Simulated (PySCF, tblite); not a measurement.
# C₃H₁₂AsBO: geometry, infrared bands and NMR shifts

What infrared bands and NMR shifts should C₃H₁₂AsBO (`[H][As@OH25+]([H])(C)[BH2-]OCC`) show?

Programs: tblite 0.8.0 and PySCF 2.14.0, with density-fitted response routines of our own. Each step states its level of theory. These are calculated values for one molecule in the gas phase, unless marked as measured. Atoms are numbered from 0 throughout.

### 1 The molecule as given

18 atoms, charge 0, multiplicity 1; geometry from: force field or distance geometry start.

Bonds of the start (Å): C0–C1 1.48, C1–O2 1.41, O2–B3 1.47, B3–As4 2.02, As4–C5 1.97, C0–H6 1.10, C0–H7 1.12, C0–H8 1.12, C1–H9 1.11, C1–H10 1.13, B3–H11 1.22, B3–H12 1.19, As4–H13 1.59, As4–H14 1.57, C5–H15 1.09, C5–H16 1.11, C5–H17 1.13.

### 2 Relaxing the molecule with GFN2-xTB

The job: settings as JSON, then the geometry in Å.

```
{"job": {"kind": "relax", "xc": "GFN2-xTB", "basis": "xTB"}, "charge": 0, "multiplicity": 1}
C     -3.292500    -0.093800     0.641700
C     -2.002500    -0.187200    -0.081600
O     -0.957700     0.567100     0.481900
B      0.200900     0.328100    -0.382800
As     1.982100     0.687700     0.507900
C      3.356900    -0.614700    -0.036600
H     -3.297600    -0.505300     1.666800
H     -4.048300    -0.714800     0.094400
H     -3.726800     0.942800     0.678100
H     -2.138800     0.218300    -1.104600
H     -1.667400    -1.264700    -0.143100
H      0.126400    -0.841300    -0.713900
H      0.060800     1.069200    -1.305100
H      2.458600     2.133000     0.052700
H      1.940700     0.744500     2.075100
H      3.010500    -1.638000     0.069400
H      3.794600    -0.336100    -1.016700
H      4.191300    -0.488400     0.710600
```

Run with:

```console
$ OMP_NUM_THREADS=1 python probes_run.py task.json out
```

This one command runs all jobs of the session in turn.

What it wrote:

```text
step      E/eV     max force
  0    -548.80002    2.497
  1    -549.04696    1.208
  2    -549.23044    1.041
  3    -549.37428    1.004
  4    -549.45349    0.633
  5    -549.49239    0.465
  6    -549.52900    0.481
  7    -549.56625    0.623
  8    -549.60493    0.828
  9    -549.63713    0.688
 10    -549.66348    0.354
 11    -549.69083    0.423
 12    -549.72099    0.416
 13    -549.74330    0.279
 14    -549.75581    0.234
 15    -549.76522    0.212
 16    -549.77204    0.172
 17    -549.77781    0.192
 18    -549.78442    0.216
 19    -549.79133    0.241
 20    -549.79785    0.220
 21    -549.80396    0.268
 22    -549.81023    0.251
 23    -549.81661    0.254
 24    -549.82159    0.167
 25    -549.82462    0.127
 26    -549.82724    0.150
 27    -549.83068    0.176
 28    -549.83484    0.207
 29    -549.83944    0.157
 30    -549.84453    0.200
 31    -549.85058    0.245
 32    -549.85786    0.244
 33    -549.86668    0.248
 34    -549.87801    0.266
 35    -549.89715    0.517
 36    -549.91691    0.953
 37    -549.94361    1.031
 38    -550.05006    0.710
 39    -550.13821    0.859
 40    -550.24583    0.775
 41    -550.29210    0.490
 42    -550.33899    0.595
 43    -550.36065    0.367
 44    -550.38440    0.378
 45    -550.41143    0.337
 46    -550.42706    0.349
 47    -550.45161    0.238
 48    -550.46164    0.229
 49    -550.46960    0.212
 50    -550.47639    0.225
 51    -550.48430    0.214
 52    -550.49261    0.210
 53    -550.50084    0.206
 54    -550.50771    0.146
 55    -550.51287    0.157
 56    -550.51662    0.140
 57    -550.51980    0.128
 58    -550.52255    0.128
 59    -550.52529    0.117
 60    -550.52885    0.146
 61    -550.53416    0.216
 62    -550.54112    0.243
 63    -550.54873    0.210
 64    -550.55496    0.153
 65    -550.55916    0.143
 66    -550.56246    0.141
 67    -550.56627    0.157
 68    -550.56802    0.223
 69    -550.57233    0.131
 70    -550.57422    0.103
 71    -550.57661    0.089
 72    -550.57760    0.090
 73    -550.57957    0.072
 74    -550.58047    0.066
 75    -550.58123    0.067
 76    -550.58215    0.080
 77    -550.58367    0.096
 78    -550.58520    0.114
 79    -550.58720    0.109
 80    -550.59016    0.148
 81    -550.59411    0.173
 82    -550.59878    0.170
 83    -550.60362    0.167
 84    -550.60803    0.098
 85    -550.61097    0.125
 86    -550.61291    0.128
 87    -550.61468    0.109
 88    -550.61592    0.072
 89    -550.61668    0.047
 90    -550.61707    0.047
 91    -550.61731    0.042
 92    -550.61758    0.033
 93    -550.61794    0.042
 94    -550.61837    0.043
 95    -550.61887    0.047
 96    -550.61935    0.053
 97    -550.61973    0.038
 98    -550.62007    0.047
 99    -550.62048    0.043
100    -550.62106    0.067
101    -550.62184    0.078
102    -550.62276    0.080
103    -550.62374    0.085
104    -550.62480    0.101
105    -550.62608    0.095
106    -550.62763    0.106
107    -550.62916    0.100
108    -550.63041    0.068
109    -550.63134    0.067
110    -550.63128    0.096
111    -550.63267    0.071
112    -550.63341    0.075
113    -550.63611    0.088
114    -550.63713    0.082
115    -550.63791    0.058
116    -550.63836    0.044
117    -550.63861    0.039
118    -550.63885    0.038
119    -550.63907    0.034
120    -550.63924    0.027
121    -550.63938    0.031
122    -550.63953    0.033
123    -550.63978    0.037
124    -550.64027    0.049
125    -550.64105    0.077
126    -550.64214    0.110
127    -550.64337    0.115
128    -550.64406    0.208
129    -550.64537    0.086
130    -550.64644    0.080
131    -550.64786    0.098
132    -550.64853    0.051
133    -550.64923    0.051
134    -550.64977    0.056
135    -550.65022    0.062
136    -550.65080    0.064
137    -550.65171    0.073
138    -550.65280    0.109
139    -550.65462    0.129
140    -550.65806    0.192
141    -550.66277    0.177
142    -550.65991    0.583
143    -550.67362    0.274
144    -550.68032    0.223
145    -550.69678    0.578
146    -550.71081    0.281
147    -550.72156    0.242
148    -550.73478    0.302
149    -550.74313    0.225
150    -550.74926    0.375
151    -550.75285    0.239
152    -550.75805    0.168
153    -550.76543    0.203
154    -550.77389    0.223
155    -550.78135    0.201
156    -550.78765    0.184
157    -550.79174    0.155
158    -550.79545    0.192
159    -550.79725    0.215
160    -550.80035    0.220
161    -550.80298    0.150
162    -550.80630    0.115
163    -550.80838    0.142
164    -550.81090    0.127
165    -550.81407    0.171
166    -550.81803    0.175
167    -550.82164    0.166
168    -550.82366    0.261
169    -550.82692    0.122
170    -550.82905    0.095
171    -550.83325    0.090
172    -550.83489    0.100
173    -550.83701    0.112
174    -550.83726    0.133
175    -550.83839    0.054
176    -550.83885    0.037
177    -550.83941    0.037
178    -550.83980    0.041
179    -550.84020    0.047
180    -550.84068    0.053
181    -550.84115    0.070
182    -550.84159    0.059
183    -550.84200    0.052
184    -550.84230    0.037
185    -550.84250    0.038
186    -550.84268    0.030
187    -550.84278    0.020
188    -550.84288    0.018
189    -550.84297    0.019
190    -550.84306    0.022
191    -550.84315    0.027
192    -550.84329    0.031
193    -550.84353    0.032
194    -550.84393    0.036
195    -550.84451    0.043
196    -550.84520    0.048
197    -550.84593    0.055
198    -550.84665    0.058
199    -550.84731    0.053
200    -550.84787    0.041
201    -550.84821    0.068
202    -550.84847    0.044
203    -550.84863    0.022
204    -550.84876    0.024
205    -550.84888    0.029
206    -550.84900    0.025
207    -550.84904    0.017
208    -550.84909    0.014
209    -550.84913    0.013
210    -550.84917    0.012
211    -550.84920    0.012
212    -550.84923    0.011
213    -550.84927    0.010
214    -550.84932    0.011
215    -550.84940    0.019
216    -550.84954    0.028
217    -550.84973    0.034
218    -550.84996    0.041
219    -550.85025    0.047
220    -550.85064    0.060
221    -550.85117    0.069
222    -550.85179    0.064
223    -550.85232    0.049
224    -550.85263    0.037
225    -550.85279    0.022
226    -550.85287    0.016
227    -550.85293    0.011
228    -550.85295    0.018
229    -550.85297    0.016
230    -550.85299    0.009
```

Along the way: (not every step is listed)

```csv
step,energy from step 0 (eV),largest force (eV/Å)
0,0.0000,2.4968
1,-0.2469,1.2081
2,-0.4304,1.0414
3,-0.5743,1.0039
4,-0.6535,0.6329
5,-0.6924,0.4652
6,-0.7290,0.4809
7,-0.7662,0.6227
8,-0.8049,0.8275
29,-1.0394,0.1574
50,-1.6764,0.2255
71,-1.7766,0.0894
92,-1.8176,0.0333
113,-1.8361,0.0884
134,-1.8497,0.0557
155,-1.9813,0.2007
176,-2.0388,0.0367
197,-2.0459,0.0550
218,-2.0499,0.0408
225,-2.0528,0.0224
226,-2.0529,0.0164
227,-2.0529,0.0107
228,-2.0529,0.0181
229,-2.0530,0.0159
230,-2.0530,0.0094
```

Close pairs (by a distance rule), those that changed most:

```csv
bond,before (Å),after (Å),change (Å)
B3–As4,2.024,3.875,+1.851
O2–B3,1.465,1.322,-0.144
As4–H13,1.588,1.496,-0.092
As4–H14,1.569,1.517,-0.052
C0–C1,1.482,1.522,+0.040
C5–H17,1.127,1.088,-0.039
B3–H11,1.218,1.180,-0.037
C0–H8,1.124,1.088,-0.037
```

The end geometry stands in the next job.

### 3 Harmonic vibrations with GFN2-xTB

The job: settings as JSON, then the geometry in Å.

```
{"job": {"kind": "ir", "xc": "GFN2-xTB", "basis": "xTB"}, "charge": 0, "multiplicity": 1}
C     -2.438702     0.280766     0.674540
C     -1.573468    -0.680833    -0.127966
O     -0.429905    -0.006338    -0.615758
B     -0.323888     0.459105    -1.848315
As     1.279487    -0.041671     1.643652
C      2.748588    -0.421749     0.396718
H     -1.849098     0.707051     1.485595
H     -3.294255    -0.243702     1.090526
H     -2.790111     1.088129     0.035963
H     -2.143292    -1.108764    -0.960751
H     -1.213063    -1.486915     0.522492
H     -1.170286     0.297521    -2.655200
H      0.666549     1.031338    -2.100375
H      1.245468     1.430254     1.376189
H      2.204328     0.220752     2.816641
H      3.146199    -1.418340     0.591205
H      2.369434    -0.400224    -0.622759
H      3.557257     0.299938     0.491667
```

What it wrote:

```text
mode    cm-1     km/mol
  1      22.3      2.34
  2      63.6      0.52
  3      84.9      0.18
  4      92.4      0.06
  5     103.4      4.46
  6     121.3      2.72
  7     132.9      1.89
  8     220.9      0.05
  9     265.3      1.05
 10     340.5      1.31
 11     411.6      6.25
 12     526.2      2.14
 13     578.4     66.34
 14     657.9      0.53
 15     696.2      8.26
 16     832.3      7.65
 17     860.8      1.08
 18     885.5     92.86
 19     890.4    116.13
 20     912.1     75.25
 21     971.0     44.45
 22    1024.4    156.72
 23    1052.2     36.08
 24    1098.6     13.61
 25    1155.2     26.51
 26    1182.9      3.71
 27    1248.7     10.55
 28    1311.3      2.25
 29    1321.0     46.17
 30    1358.6    193.10
 31    1395.3     12.85
 32    1456.8      1.12
 33    1463.1      0.32
 34    1469.7      1.05
 35    1471.7      3.33
 36    1484.6      2.72
 37    1845.6    881.67
 38    1961.6    694.42
 39    2539.9    181.85
 40    2635.0    152.09
 41    2908.4     37.88
 42    2917.8     39.92
 43    2976.9     47.97
 44    2997.0     22.82
 45    3010.6     25.66
 46    3013.3     34.65
 47    3038.9     21.40
 48    3051.2     24.92
```

Which atoms move in the most intense modes:

```csv
cm⁻¹,km/mol,atoms
886,92.9,"H17 30 %, H13 20 %, C5 14 %, H15 12 %"
890,116.1,"H11 35 %, H12 32 %, B3 25 %"
1024,156.7,"H13 50 %, H14 49 %"
1359,193.1,"B3 39 %, O2 33 %, H10 12 %"
1846,881.7,H14 98 %
1962,694.4,H13 98 %
2540,181.8,H11 92 %
2635,152.1,H12 90 %
```


### 4 Shielding tensors: PBE0/pcSseg-1

The job, as its differences from that of step 3:

```diff
@@ -1,2 +1,2 @@
-{"job": {"kind": "ir", "xc": "GFN2-xTB", "basis": "xTB"}, "charge": 0, "multiplicity": 1}
+{"job": {"kind": "nmr", "xc": "PBE0", "basis": "pcSseg-1"}, "charge": 0, "multiplicity": 1}
 C     -2.438702     0.280766     0.674540
```

Method: GIAO PBE0/pcSseg-1 NMR shielding, non-relativistic, gas phase.

What it wrote:

```text
coarse grid: 62896 points
cycle   1  E = -2456.6038044691  dE = -5.875e-01  |g| = 8.936e-01  |ddm| = 3.497e+00
cycle   2  E = -2456.5030892937  dE =  1.007e-01  |g| = 1.053e+00  |ddm| = 1.168e+00
cycle   3  E = -2456.6782800917  dE = -1.752e-01  |g| = 2.666e-01  |ddm| = 8.966e-01
cycle   4  E = -2456.6901933181  dE = -1.191e-02  |g| = 5.818e-02  |ddm| = 1.733e-01
cycle   5  E = -2456.6906634429  dE = -4.701e-04  |g| = 1.345e-02  |ddm| = 5.281e-02
cycle   6  E = -2456.6907092654  dE = -4.582e-05  |g| = 3.343e-03  |ddm| = 1.547e-02
cycle   7  E = -2456.6907118697  dE = -2.604e-06  |g| = 8.356e-04  |ddm| = 3.029e-03
final grid: 133584 points
cycle   8  E = -2456.6907262015  dE = -6.421e-09  |g| = 9.313e-04  |ddm| = 2.257e-03
cycle   9  E = -2456.6907261185  dE =  8.292e-08  |g| = 1.110e-03  |ddm| = 1.696e-03
cycle  10  E = -2456.6907264120  dE = -2.935e-07  |g| = 8.260e-05  |ddm| = 8.963e-04
cycle  11  E = -2456.6907264137  dE = -1.620e-09  |g| = 2.088e-05  |ddm| = 8.319e-05
cycle  12  E = -2456.6907264137  dE = -6.821e-11  |g| = 4.722e-06  |ddm| = 1.749e-05
converged SCF energy = -2456.6907264137

GIAO shielding tensors (ppm)
atom      isotropic    diamagn.    paramagn.     s11        s22        s33       span
  0 C      165.156     248.051     -82.895    146.216    163.754    185.499     39.283
  1 C      113.535     242.604    -129.069     82.296     92.866    165.442     83.146
  2 O       87.499     400.308    -312.808   -130.447     54.519    338.425    468.873
  3 B       54.886     198.133    -143.248     23.321     41.488     99.848     76.526
  4 As    1738.774    2876.463   -1137.689   1605.829   1733.367   1877.124    271.295
  5 C      188.095     248.649     -60.555    177.041    192.220    195.023     17.982
  6 H       29.728      30.555      -0.827     24.868     30.626     33.691      8.823
  7 H       30.704      27.697       3.007     26.984     27.233     37.895     10.911
  8 H       30.655      29.546       1.109     27.326     28.484     36.156      8.830
  9 H       27.597      29.567      -1.970     23.611     27.300     31.880      8.269
 10 H       26.739      30.072      -3.333     23.219     27.529     29.470      6.251
 11 H       26.426      31.467      -5.041     24.955     26.243     28.080      3.125
 12 H       26.707      32.993      -6.286     24.960     25.930     29.231      4.271
 13 H       28.665      31.627      -2.962     23.252     23.622     39.123     15.871
 14 H       28.640      29.780      -1.140     21.132     23.945     40.842     19.709
 15 H       31.067      29.264       1.803     25.789     27.841     39.570     13.782
 16 H       30.885      32.318      -1.433     24.359     30.072     38.225     13.866
 17 H       30.038      28.835       1.203     23.423     27.438     39.255     15.833
```

It took 43 s on 1 thread of Arm Neoverse V1, shared host; peak memory 0.98 GiB.

The references, computed at this level on geometries of the same kind, shield at (ppm): ¹H TMS 31.72, ¹³C TMS 186.9, ¹⁷O H2O 336.1, ¹¹B BF3·OEt2 100.1, ⁷⁵As AsH3 1989. Their shielding less the atom's gives the shift. The references are single molecules in the gas phase, so shifts against H2O, NH3, PH3, H3PO4 or CFCl3 are not on the usual liquid scales and can be off by tens of ppm. Shifts against hydride references such as AlH4− lie on their own scale. Each atom is listed at this fixed geometry, with no averaging over motion; a spectrum would average atoms that exchange fast.

```csv
atoms,σ (ppm),δ (ppm)
C1,113.5,73.4
C0,165.2,21.8
C5,188.1,-1.2
H11,26.43,5.29
H12,26.71,5.01
H10,26.74,4.98
H9,27.60,4.12
H14,28.64,3.08
H13,28.67,3.05
H6,29.73,1.99
H17,30.04,1.68
H8,30.66,1.06
H7,30.70,1.01
H16,30.89,0.83
H15,31.07,0.65
O2,87.5,248.6
B3,54.9,45.2
As4,1739,250
```

The run also stored atomic charges by several schemes (e):

```csv
atoms,Mulliken,IAO,Hirshfeld,ESP fit
C0,-0.30,-0.42,-0.12,-0.57
C1,0.03,-0.04,0.02,0.25
O2,-0.49,-0.34,-0.12,-0.13
B3,0.25,0.12,0.16,0.25
As4,-0.07,0.23,0.14,-0.10
C5,-0.43,-0.60,-0.17,-0.19
```

Mayer bond orders: C0–C1 1.06, C1–O2 0.83, O2–B3 1.27, B3–As4 0.00, As4–C5 1.04.

Orbitals, density, ELF and potential are computed afterwards from the orbital file.

Frontier orbitals at PBE0/pcSseg-1, with the share of their density that lies nearest to each atom:

```csv
orbital,energy (eV),lies on
HOMO,-6.93,As4 57 %; H14 12 %; H13 8 %
LUMO,-0.34,"B3 44 %; H11, H12 about 16 % each; O2 14 %"
```

ELF in a plane through or near 7 of the atoms.

Values, 10 rows by 14 columns:
```
0.00 0.00 0.00 0.00 0.00 0.00 0.00 0.00 0.00 0.00 0.00 0.00 0.00 0.00
0.00 0.00 0.00 0.00 0.00 0.00 0.01 0.01 0.04 0.13 0.00 0.00 0.00 0.00
0.00 0.00 0.00 0.00 0.00 0.01 0.90 0.50 0.95 1.00 0.68 0.00 0.00 0.00
0.00 0.00 0.02 0.05 0.77 0.14 0.55 0.17 0.24 0.95 0.15 0.00 0.00 0.00
0.00 0.00 0.86 0.87 0.77 0.63 0.15 0.75 0.78 0.03 0.01 0.00 0.00 0.00
0.00 0.00 0.81 0.88 0.76 0.45 0.15 0.48 0.16 0.68 0.66 0.10 0.00 0.00
0.00 0.00 0.00 0.12 0.48 0.58 0.53 0.11 0.65 0.33 0.87 0.59 0.00 0.00
0.00 0.00 0.11 1.00 1.00 0.59 0.68 0.07 0.51 0.34 0.44 0.31 0.00 0.00
0.00 0.00 0.00 0.44 0.73 0.09 0.04 0.00 0.00 0.00 0.00 0.00 0.00 0.00
0.00 0.00 0.00 0.00 0.00 0.00 0.00 0.00 0.00 0.00 0.00 0.00 0.00 0.00
```
The map spans 12.3 Å across and 10.2 Å up, centred on the molecule. Atoms in the plane (x, y in Å): C0 (2.3, -1.0), O2 (0.6, 0.6), B3 (0.7, 1.9), As4 (-1.5, -1.3), H11 (1.7, 2.5), H14 (-2.7, -2.2), H17 (-3.6, 0.3).

log10 of the density (e/Å³) in the same plane.

Ten even steps from ' ' (-4.0) to '@' (1.8):
```
                                                        
                          ..............                
                      ....::::::::::::::..              
                    ..::------========--::..            
            ......::::--==++++++****++==--::..          
        ....::::::----==++++******##**++--::..          
      ..::----==========++****@@****++==--::..          
    ..::--==++++++++++====++**##**++==----::..          
    ..--==++********++==++**##%%##++====----::..        
    ::--++**####****++==++**######++++++====--::        
    ..--==++**********++++++++++++********++==::..      
    ..::--==++++****%%##**++====++**%%%%**++==--..      
      ..::--==++**##@@%%**++====++**####****==--..      
      ..::==++******##****++====++********++==--..      
      ..::--++******++++====----============--::        
        ::--==++++++======----::----------::::..        
        ..::------------::::................            
          ....::::::......                              
                                                        
                                                        
```
The map spans 12.3 Å across and 10.2 Å up, centred on the molecule. Atoms in the plane (x, y in Å): C0 (2.3, -1.0), O2 (0.6, 0.6), B3 (0.7, 1.9), As4 (-1.5, -1.3), H11 (1.7, 2.5), H14 (-2.7, -2.2), H17 (-3.6, 0.3).

On the surface of density 0.002 e/bohr³ the electrostatic potential runs from -0.57 V near As4 to 0.91 V near B3.

### 5 Results

| quantity | value |
| --- | --- |
| strongest single infrared mode (GFN2-xTB) | 1846 cm⁻¹, 882 km/mol |
| zero-point energy (GFN2-xTB) | 88.7 kcal/mol |
| ¹³C shifts against TMS (PBE0/pcSseg-1) | 73.4, 21.8, -1.2 ppm |
| ¹H shifts against TMS (PBE0/pcSseg-1) | 5.29, 5.01, 4.98, 4.12, 3.08, 3.05, 1.99, 1.68, 1.06, 1.01, 0.83, 0.65 ppm |
| ¹⁷O shifts against H2O (PBE0/pcSseg-1) | 248.6 ppm |
| ¹¹B shifts against BF3·OEt2 (PBE0/pcSseg-1) | 45.2 ppm |
| ⁷⁵As shifts against AsH3 (PBE0/pcSseg-1) | 250 ppm |
| surface potential, least and greatest | -0.57 V and 0.91 V |

In words: Relaxing lowered the energy by 2.053 eV in 230 steps; the close pair that moved most is B3–As4, from 2.024 to 3.875 Å. All 48 modes are real, so the xTB geometry is a minimum. The strongest single mode, at 1846 cm⁻¹, moves mainly H14. GFN2-xTB is a fitted tight-binding method: band positions and strengths are rough. Its intensities can rank the bands wrongly. The structure rearranged or came apart on optimisation; the results belong to the end geometry, not to the formula as drawn. Shifts at one fixed geometry are not the observed spectrum, which averages over the motion. At PBE0/pcSseg-1: Shielding is most anisotropic at O2 (span 469 ppm, paramagnetic term -313 ppm). By nearest atom (PBE0/pcSseg-1), the HOMO sits on As4 57 %; H14 12 % and the LUMO on B3 44 %; H11, H12 about 16 % each. Spin-orbit coupling is left out, which matters for shieldings and couplings at and beside the heavy atoms.
